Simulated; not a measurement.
# BiAs: what the functional changes, part 2 of 2

Aim: hold the geometry of BiAs and change the functional (LDA, PBEsol, r²SCAN), with LAPW and PAW, to see how pressure and electronic structure move. Some runs scale the volume too.

Several functionals; a cell built from a prototype (zincblende type), not taken from measurement. Earlier steps stand in the parts before.

**7. PBEsol, PAW**

The input, input.yaml:

```yaml
crystal:
  lattice:
    - [0.0, 3.352852629, 3.352852629]
    - [3.352852629, 0.0, 3.352852629]
    - [3.352852629, 3.352852629, 0.0]
  atoms:
    - { symbol: Bi, position: [0.0, 0.0, 0.0] }
    - { symbol: As, position: [0.25, 0.25, 0.25] }
kpoints:
  mp_grid: { grid: [10, 10, 10] }
  band_path:
    path:
      - [0.0, 0.0, 0.0]
      - [-0.5, -0.5, 0.0]
      - [-0.375, -0.375, 0.25]
      - [-0.375, 0.0, 0.375]
      - [0.0, 0.0, 0.0]
      - [0.0, 0.0, 0.5]
      - [-0.5, -0.25, 0.25]
      - [-0.5, -0.5, 0.0]
    npoints: 5
scf:
  occupations: { method: fermi_dirac, width: 0.03 }
hamiltonian:
  xc: pbesol
  pseudopotentials: { kind: paw }
output:
  forces: true
  stress: true
  eigenvalues: true
  efg: { contact_densities: true }
```

The log of the run (excerpt; [...] marks lines left out):

```text
Bi: output.efg is read without spin–orbit coupling, which moves field gradients at and beside such atoms by some per cent and up to a factor of two; PAW files take it under magnetization.noncollinear and magnetization.spin_orbit
[...]
Pseudopotentials: kind: paw
Pseudopotential: Bi, paw, valence charge 15, recommended cutoff 420 eV (normal)
Pseudopotential: As, paw, valence charge 15, recommended cutoff 420 eV (normal)
Functional definition: PBEsol
[...]
Crystal: 2 atoms, lattice volume = 75.383 Å³
Basis set: ecut = 420 eV, 1459 PW (Γ), exchange–correlation on 64×64×64 points (8 copies of the dense FFT grid, shifted against one another)
Bands: 19, of which v1, the nominal top of the filled ones, is band 15 counted from 1 (14 counted from 0)
Symmetry: 24 space group operations
Space group: F-43m (ITA 216), of the structure as read, at distance tolerance 4.2e-5 Å
[...]
  atom   1  Bi    -0.00000000     0.00000000     0.00000000
  atom   2  As     0.00000000    -0.00000000     0.00000000
[...]
--- Stress (GPa, compression-positive) ---
       -1.837163       0.000000      -0.000000
        0.000000      -1.837163       0.000000
       -0.000000       0.000000      -1.837163
  P = ⅓ Tr σ = -1.8372 GPa (-18.372 kbar)
--- PAW observables at the nuclei: V_zz in 10²¹ V/m², potentials from the cell's mean, atoms counted from 1 ---
  atom   1  Bi V_zz =    -0.000000   η = 0.0000   by run symmetry: forbidden
            electrostatic potential = -17825.492786 V   contact ρ = 17884049.508225 e/Å³
  atom   2  As V_zz =    -0.000000   η = 0.0000   by run symmetry: forbidden
            electrostatic potential = -4513.007344 V   contact ρ = 235078.835500 e/Å³
--- Band table (eV; the first three rows and the last of 47) ---
  k-point 0: bands = ["-29.0960", "-29.0960", "-29.0960", "-29.0926", "-29.0926", "-16.5197", "-16.5197", "-16.5197", "-16.5005", "-16.5005", "-6.4847", "-0.6407", "4.8079", "4.8079", "4.8079", "7.2920", "7.2920", "7.2920", "10.1815"]
[...]
```

Wall time 6.4 s (1 thread, shared host).

Read from it: pressure -1.84 GPa; no gap.

**8. PBEsol, LAPW, volume × 0.96**

The input, input.yaml:

```yaml
crystal:
  lattice:
    - [0.0, 3.3075382549, 3.3075382549]
    - [3.3075382549, 0.0, 3.3075382549]
    - [3.3075382549, 3.3075382549, 0.0]
  atoms:
    - { symbol: Bi, position: [0.0, 0.0, 0.0] }
    - { symbol: As, position: [0.25, 0.25, 0.25] }
kpoints:
  mp_grid: { grid: [10, 10, 10] }
scf:
  occupations: { method: fermi_dirac, width: 0.03 }
hamiltonian:
  xc: pbesol
  pseudopotentials: { kind: all_electron, lapw: { basis_error: 0.001 } }
output:
  forces: true
  stress: true
  eigenvalues: true
```

The log of the run (excerpt; [...] marks lines left out):

```text
LAPW: plane waves up to 7.737 Å⁻¹, error target 1.0e-3 eV per atom; small_component_spin mean_spin; As in spheres of 1.370 Å, 23 of its electrons in bands, Dirac shells []; Bi in spheres of 1.494 Å, 37 of its electrons in bands, Dirac shells []
[...]
[... 4 set-up lines as earlier in the session ...]
[...]
Crystal: 2 atoms, lattice volume = 72.368 Å³
Basis set: ecut = 228.08715183659788 eV, 537 PW (Γ), exchange–correlation at level 2
Bands: 36, of which v1, the nominal top of the filled ones, is band 30 counted from 1 (29 counted from 0)
[... 2 set-up lines as earlier in the session ...]
[...]
SCF iter   1: F=—  HF=-647031.910205 eV  |F-HF|=—  |Δ(HF+E_count)|=         —  Δρ=2.14e-2  dr2=8.00e-1  ethr=1.33e-3  ⟨swp⟩=2.0  Hψ=10501  notcnv=0
[...]
the basis was enlarged: its passes take 47.9 KiB over the memory plan, 1 of 1 planned eigensolver slots
[...]
SCF iter   8: F=-647031.708317 eV  HF=-647031.708316 eV  |F-HF|=9.29e-8  |Δ(HF+E_count)|=   2.45e-6  Δρ=1.05e-5  dr2=7.42e-8  ethr=2.12e-9  ⟨swp⟩=3.0  Hψ=5276  notcnv=0
[...]
SCF converged after 8 iterations
Free energy (F): -647031.708317 eV
[...]
E sigma→0 (E₀):  -647031.706798 eV
Entropy (-TS):   -0.003036 eV (-1.518 meV/atom)
Fermi energy:    8.766629 eV
[...]
--- Forces (eV/Å), atoms counted from 1 ---
  atom   1  Bi     0.00000000    -0.00000000     0.00000000
  atom   2  As    -0.00000000     0.00000000    -0.00000000
[...]
--- Stress (GPa, compression-positive) ---
       -0.266436      -0.000000      -0.000000
       -0.000000      -0.266436       0.000000
       -0.000000       0.000000      -0.266436
  P = ⅓ Tr σ = -0.2664 GPa (-2.664 kbar)
--- Band table (eV; the first three rows and the last of 47) ---
[...]
```

Run time: 18 s. Hardware: 1 thread, shared host.

In short: pressure -0.27 GPa; no gap.

**9. PBEsol, PAW, volume × 0.96**

Changes to input.yaml since step 8:

```diff
@@ -14,3 +14,3 @@
   xc: pbesol
-  pseudopotentials: { kind: all_electron, lapw: { basis_error: 0.001 } }
+  pseudopotentials: { kind: paw }
 output:
@@ -19 +19,2 @@
   eigenvalues: true
+  efg: { contact_densities: true }
```

The log of the run (excerpt; [...] marks lines left out):

```text
Bi: output.efg is read without spin–orbit coupling, which moves field gradients at and beside such atoms by some per cent and up to a factor of two; PAW files take it under magnetization.noncollinear and magnetization.spin_orbit
[...]
[... 4 set-up lines as earlier in the session ...]
[...]
Crystal: 2 atoms, lattice volume = 72.368 Å³
Basis set: ecut = 420 eV, 1411 PW (Γ), exchange–correlation on 64×64×64 points (8 copies of the dense FFT grid, shifted against one another)
Bands: 19, of which v1, the nominal top of the filled ones, is band 15 counted from 1 (14 counted from 0)
[... 2 set-up lines as earlier in the session ...]
[...]
  atom   1  Bi    -0.00000000     0.00000000     0.00000000
  atom   2  As     0.00000000    -0.00000000     0.00000000
[...]
--- Stress (GPa, compression-positive) ---
       -0.281681       0.000000      -0.000000
        0.000000      -0.281681       0.000000
       -0.000000       0.000000      -0.281681
  P = ⅓ Tr σ = -0.2817 GPa (-2.817 kbar)
--- PAW observables at the nuclei: V_zz in 10²¹ V/m², potentials from the cell's mean, atoms counted from 1 ---
  atom   1  Bi V_zz =    +0.000000   η = 0.0000   by run symmetry: forbidden
            electrostatic potential = -17826.057674 V   contact ρ = 17884052.277173 e/Å³
  atom   2  As V_zz =    -0.000000   η = 0.0000   by run symmetry: forbidden
            electrostatic potential = -4513.559894 V   contact ρ = 235078.699509 e/Å³
--- Band table (eV; the first three rows and the last of 47) ---
  k-point 0: bands = ["-28.6443", "-28.6443", "-28.6443", "-28.6401", "-28.6401", "-16.0667", "-16.0667", "-16.0667", "-16.0429", "-16.0429", "-6.2436", "0.0176", "5.2270", "5.2270", "5.2270", "7.7683", "7.7683", "7.7683", "10.6755"]
[...]
```

Run time: 4.5 s. Hardware: 1 thread, shared host.

This run gives: pressure -0.28 GPa; no gap.

**10. r²SCAN, LAPW**

The input, input.yaml:

```yaml
crystal:
  lattice:
    - [0.0, 3.352852629, 3.352852629]
    - [3.352852629, 0.0, 3.352852629]
    - [3.352852629, 3.352852629, 0.0]
  atoms:
    - { symbol: Bi, position: [0.0, 0.0, 0.0] }
    - { symbol: As, position: [0.25, 0.25, 0.25] }
kpoints:
  mp_grid: { grid: [10, 10, 10] }
  band_path:
    path:
      - [0.0, 0.0, 0.0]
      - [-0.5, -0.5, 0.0]
      - [-0.375, -0.375, 0.25]
      - [-0.375, 0.0, 0.375]
      - [0.0, 0.0, 0.0]
      - [0.0, 0.0, 0.5]
      - [-0.5, -0.25, 0.25]
      - [-0.5, -0.5, 0.0]
    npoints: 5
scf:
  occupations: { method: fermi_dirac, width: 0.03 }
hamiltonian:
  xc: r2scan
  pseudopotentials: { kind: all_electron, lapw: { basis_error: 0.001 } }
output:
  forces: true
  stress: true
  eigenvalues: true
```

The log of the run (excerpt; [...] marks lines left out):

```text
LAPW: plane waves up to 7.599 Å⁻¹, error target 1.0e-3 eV per atom; small_component_spin mean_spin; As in spheres of 1.388 Å, 23 of its electrons in bands, Dirac shells []; Bi in spheres of 1.516 Å, 37 of its electrons in bands, Dirac shells []
[...]
[... 3 set-up lines as earlier in the session ...]
Functional definition: r2SCAN
[...]
Crystal: 2 atoms, lattice volume = 75.383 Å³
Basis set: ecut = 219.98583225500434 eV, 537 PW (Γ), exchange–correlation at level 3
Bands: 36, of which v1, the nominal top of the filled ones, is band 30 counted from 1 (29 counted from 0)
[... 2 set-up lines as earlier in the session ...]
[...]
the basis was enlarged: its passes take 100.2 KiB over the memory plan, 1 of 1 planned eigensolver slots
[...]
SCF iter   9: F=-647310.265884 eV  HF=-647310.265884 eV  |F-HF|=1.37e-8  |Δ(HF+E_count)|=   1.56e-7  Δρ=2.90e-6  dr2=8.57e-9  dr2_τ=1.04e-8  ethr=1.54e-10  ⟨swp⟩=3.0  Hψ=5282  notcnv=0
[...]
NSCF: frozen V_eff on 36 k-points
SCF converged after 9 iterations
Free energy (F): -647310.265884 eV
[...]
E sigma→0 (E₀):  -647310.264214 eV
Entropy (-TS):   -0.003341 eV (-1.670 meV/atom)
Fermi energy:    8.335968 eV
[...]
--- Forces (eV/Å), atoms counted from 1 ---
  atom   1  Bi     0.00000000     0.00000000    -0.00000000
  atom   2  As    -0.00000000     0.00000000     0.00000000
[...]
--- Stress (GPa, compression-positive) ---
       -0.891904       0.000000      -0.000000
        0.000000      -0.891904       0.000000
       -0.000000       0.000000      -0.891904
  P = ⅓ Tr σ = -0.8919 GPa (-8.919 kbar)
--- Band table (eV; the first three rows and the last of 47) ---
[...]
```

It took 26 s on 1 thread, shared host.

In short: pressure -0.89 GPa; no gap.

**11. r²SCAN, PAW**

Changes to input.yaml since step 10:

```diff
@@ -25,3 +25,3 @@
   xc: r2scan
-  pseudopotentials: { kind: all_electron, lapw: { basis_error: 0.001 } }
+  pseudopotentials: { kind: paw }
 output:
@@ -30 +30,2 @@
   eigenvalues: true
+  efg: { contact_densities: true }
```

The log of the run (excerpt; [...] marks lines left out):

```text
Bi: output.efg is read without spin–orbit coupling, which moves field gradients at and beside such atoms by some per cent and up to a factor of two; PAW files take it under magnetization.noncollinear and magnetization.spin_orbit
[...]
[... 1 set-up line as earlier in the session ...]
Pseudopotential: Bi, paw, valence charge 15, recommended cutoff 500 eV (meta_gga)
Pseudopotential: As, paw, valence charge 15, recommended cutoff 500 eV (meta_gga)
[... 1 set-up line as earlier in the session ...]
[...]
Crystal: 2 atoms, lattice volume = 75.383 Å³
Basis set: ecut = 500 eV, 1917 PW (Γ), exchange–correlation on 144×144×144 points (64 copies of the dense FFT grid, shifted against one another)
Bands: 19, of which v1, the nominal top of the filled ones, is band 15 counted from 1 (14 counted from 0)
[... 2 set-up lines as earlier in the session ...]
[...]
  atom   1  Bi    -0.00000000     0.00000000     0.00000000
  atom   2  As     0.00000000    -0.00000000    -0.00000000
[...]
--- Stress (GPa, compression-positive) ---
       -0.900553       0.000000      -0.000000
       -0.000000      -0.900553       0.000000
       -0.000000       0.000000      -0.900553
  P = ⅓ Tr σ = -0.9006 GPa (-9.006 kbar)
--- PAW observables at the nuclei: V_zz in 10²¹ V/m², potentials from the cell's mean, atoms counted from 1 ---
  atom   1  Bi V_zz =    +0.000000   η = 0.0000   by run symmetry: forbidden
            electrostatic potential = -17825.581186 V   contact ρ = 17898960.368404 e/Å³
  atom   2  As V_zz =    -0.000000   η = 0.0000   by run symmetry: forbidden
            electrostatic potential = -4513.730519 V   contact ρ = 235315.776512 e/Å³
--- Band table (eV; the first three rows and the last of 47) ---
  k-point 0: bands = ["-29.7718", "-29.7718", "-29.7718", "-29.7671", "-29.7671", "-17.4039", "-17.4039", "-17.4039", "-17.3831", "-17.3831", "-7.0249", "-0.7077", "4.6945", "4.6945", "4.6945", "7.3848", "7.3848", "7.3848", "10.6623"]
[...]
```

Wall time 11 s (1 thread, shared host).

This run gives: pressure -0.90 GPa; no gap.

**12. Functionals side by side**

```
                        run  pressure (GPa)  SCF cycles, all passes
                  LDA, LAPW           -2.83                       8
                   LDA, PAW           -2.84                       6
   LDA, LAPW, volume × 1.04           -4.00                       8
    LDA, PAW, volume × 1.04           -4.01                       6
               PBEsol, LAPW           -1.82                       8
                PBEsol, PAW           -1.84                       6
PBEsol, LAPW, volume × 0.96           -0.27                       8
 PBEsol, PAW, volume × 0.96           -0.28                       7
               r²SCAN, LAPW           -0.89                       9
                r²SCAN, PAW           -0.90                       7
```

**13. Summary of results**

What follows sums up all 2 parts.

| quantity | value |
| --- | --- |
| pressure, LDA (LAPW) | -2.83 GPa |
| pressure, PBEsol (LAPW) | -1.82 GPa |
| pressure, r²SCAN (LAPW) | -0.89 GPa |
| pressure, LDA, LAPW, volume × 1.04 | -4.00 GPa |
| pressure, PBEsol, LAPW, volume × 0.96 | -0.27 GPa |

LAPW pressures run LDA (-2.8 GPa) < PBEsol (-1.8 GPa) < r²SCAN (-0.9 GPa); a lower pressure means a smaller equilibrium volume. A straight line through the two PBEsol volumes puts zero pressure near 35.93 Å³/atom. Over the pairs set side by side here (LDA, LDA, PBEsol, PBEsol, r²SCAN), PAW stays within 0.02 GPa of LAPW. Spin-orbit coupling is left out, though the cell holds Bi; in elements this heavy it can shift bands and gaps by tenths of an eV.
